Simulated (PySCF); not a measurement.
**revPBE/cc-pVTZ run of CSe (SMILES [C][Se])**

Aim: the energy change on altering one bond length of CSe at revPBE/cc-pVTZ, from 2 runs. Input form: a Python script.

The results are computed with PySCF 2.14.0.

4 further runs of the same task are left out: 4 set aside as unsound or not needed.

## (1) Starting point

CSe has 2 atoms, charge 0, and is taken as a singlet. As SMILES, `[C][Se]`. The coordinates come from a PBE0-D4/def2-TZVP relaxation.

Bond lengths: C1–Se2 1.671 Å.

## (2) The energy at revPBE/cc-pVTZ

File calc.py:

```python
from pyscf import gto, dft

system = gto.M(
    atom=[
    ('C', (0.000000, 0.000000, -0.008520)),
    ('Se', (-0.000000, -0.000000, 1.662780)),
],
    verbose=3,
    basis='cc-pvtz',
    charge=0,
    max_memory=1860,
)

mf = dft.RKS(system)
mf.xc = 'revpbe'
mf.grids.level = 5
mf.conv_tol = 1e-10
mf.kernel()
if not mf.converged:
    mf = mf.newton().run(mf.mo_coeff, mf.mo_occ)

e_final = mf.e_tot
print('Final energy', e_final)
```

Started as:

```bash
$ OMP_NUM_THREADS=1 python calc.py
```

What it wrote:

```text
converged SCF energy = -2439.41112243875
Final energy -2439.411122438754
```

It took 5.7 s on 1 thread of Arm Neoverse V2, shared host; peak memory 0.34 GiB.

## (3) The distorted shape

File calc.py:

```python
from pyscf import gto, dft

mol = gto.M(
    atom='''
C        0.000000       0.000000      -0.259220
Se       0.000000       0.000000       1.662780
''',
    max_memory=1860,
    basis='cc-pvtz',
    verbose=3,
)

calc0 = dft.RKS(mol, xc='revpbe')
calc0.grids.level = 5
calc0.conv_tol = 1e-10
calc0.kernel()
if not calc0.converged:
    calc0 = calc0.newton().run(calc0.mo_coeff, calc0.mo_occ)

etot = calc0.e_tot
print('E = %.10f Eh' % etot)
```

Started as:

```bash
$ OMP_NUM_THREADS=1 python calc.py
```

What it wrote:

```text
converged SCF energy = -2439.38688977617
E = -2439.3868897762 Eh
```

Run time: 6 s. Hardware: 1 thread of Arm Neoverse V2, shared host; peak memory 0.34 GiB.

## (4) Results

Level: revPBE/cc-pVTZ.

| quantity | value |
| --- | --- |
| first shape: total energy | -2439.41112 Eh |
| first shape: dipole moment | 2.15 D |
| first shape: HOMO energy | -7.00 eV |
| first shape: LUMO energy | -3.34 eV |
| first shape: HOMO–LUMO gap | 3.66 eV |
| distorted shape: total energy | -2439.38689 Eh |
| distorted shape: dipole moment | 1.32 D |
| distorted shape: HOMO energy | -7.46 eV |
| distorted shape: LUMO energy | -4.14 eV |
| distorted shape: HOMO–LUMO gap | 3.33 eV |
| energy change with the C1–Se2 bond stretched from 1.671 to 1.922 Å | 0.659 eV |

With the C1–Se2 bond stretched from 1.671 to 1.922 Å the energy rises by 0.66 eV (15.2 kcal/mol). The first shape isn't relaxed at this level, so the change isn't measured from a minimum.
